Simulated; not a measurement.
# WH+ (septet): inputs that go wrong

2 inputs are run for WH+ (septet) as typed; the log has to tell whether the result can be used and what must change.

Method: the settings change from run to run; program: unnamed code, Gaussian basis.

13 further runs of the same task are left out: 3 for a known fault of the program, 6 that didn't finish, 4 set aside as unsound or not needed.

## (1) The system

The geometry is a PBE0/def2-TZVP stationary point (not a proven minimum). No spin-orbit coupling is included. Elements past krypton take def2 core potentials.

2 atoms, charge 1, spin multiplicity 7.

Atoms are counted from 1 here; the program's logs count them from 0.

Bond lengths: W1–H2 2.059 Å.

## (2) Try 1

in.yaml

```yaml
crystal:
  periodic: [false, false, false]
  atoms:
    - {symbol: W, position_ang: [0.000000, 0.000000, 0.000000]}
    - {symbol: H, position_ang: [0.000000, 0.000000, 2.059000]}
basis:
  gaussian: {orbitals: def2-SVP, fitting: {mean_field: def2-universal-jkfit}}
total_charge: 1
magnetization: {spin_polarized: false, initial_magnetization: 6}
hamiltonian: {xc: {name: r2SCAN}}
correlation: {method: ccsdt_q_b, electrons: outside_noble_gas}
scf: {max_iter: 3}
```

Launch:

```
$ dft run in.yaml --threads 1 --pin off --events-out ev --progress --plain --max-ram 2393MiB
```

What it wrote:

```text
Error: invalid value for `basis.gaussian`: such a run doesn't read scf.max_iter; remove what it names
```

Wall time 0.07 s (1 thread of Intel Xeon at 2.50GHz, shared host).

**Diagnosis.** The run was refused. The input holds a key that the program doesn't read here. To mend it, remove it or spell it as the reference does.

## (3) Try 2

in.yaml

```yaml
crystal:
  periodic: [false, false, false]
  atoms:
    - {symbol: W, position_ang: [0.000000, 0.000000, 0.000000]}
    - {symbol: H, position_ang: [0.000000, 0.000000, 2.059000]}
basis:
  gaussian: {orbitals: def2-TZVP}
total_charge: 1
magnetization: {spin_polarized: true, initial_magnetization: 6}
hamiltonian: {xc: hf}
scf: {max_iter: 3}
output: {orbitals: {seedname: orbitals}}
```

The command is unchanged.

What it wrote:

```text
Error: invalid value for `basis.gaussian`: such a run doesn't read scf.max_iter; remove what it names
```

It took 0.03 s on 1 thread of Intel Xeon at 2.50GHz, shared host.

Diagnosis: The run was refused. The input holds a key that the program doesn't read here. To mend it, remove it or spell it as the reference does.

## (4) Summary

```
try                level    ended                                                     cause    time
  1  CCSDT(Q)/B/def2-SVP  refused  the input holds a key that the program doesn't read here  0.07 s
  2         HF/def2-TZVP  refused  the input holds a key that the program doesn't read here  0.03 s
```

2 refused.
